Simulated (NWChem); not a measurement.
```json
[
 {"": "A", "SMILES": "c1cc[se]c1", "formula": "C4H4Se", "geometry optimised at": "PBE0/def2-SVP"},
 {"": "B", "SMILES": "ClC(Br)(Br)Br", "formula": "CBr3Cl", "geometry optimised at": "PBE0/def2-SVP"},
 {"": "C", "SMILES": "Br[SiH2]Br", "formula": "SiH2Br2", "geometry optimised at": "PBE0/def2-SVP"},
 {"": "D", "SMILES": "C1[C@@H]2CC[C@@H](C2)C=1", "formula": "C7H10", "geometry optimised at": "PBE-D3(BJ)/def2-SVP"}
]
```

### Question
Rank by dipole moment, lowest first, as NWChem gives it at B3LYP/STO-3G. Flexible species stand in one conformer each, which need not be the lowest.

### Answer
A (0.02 D), D (0.29 D), B (0.84 D), C (1.83 D)
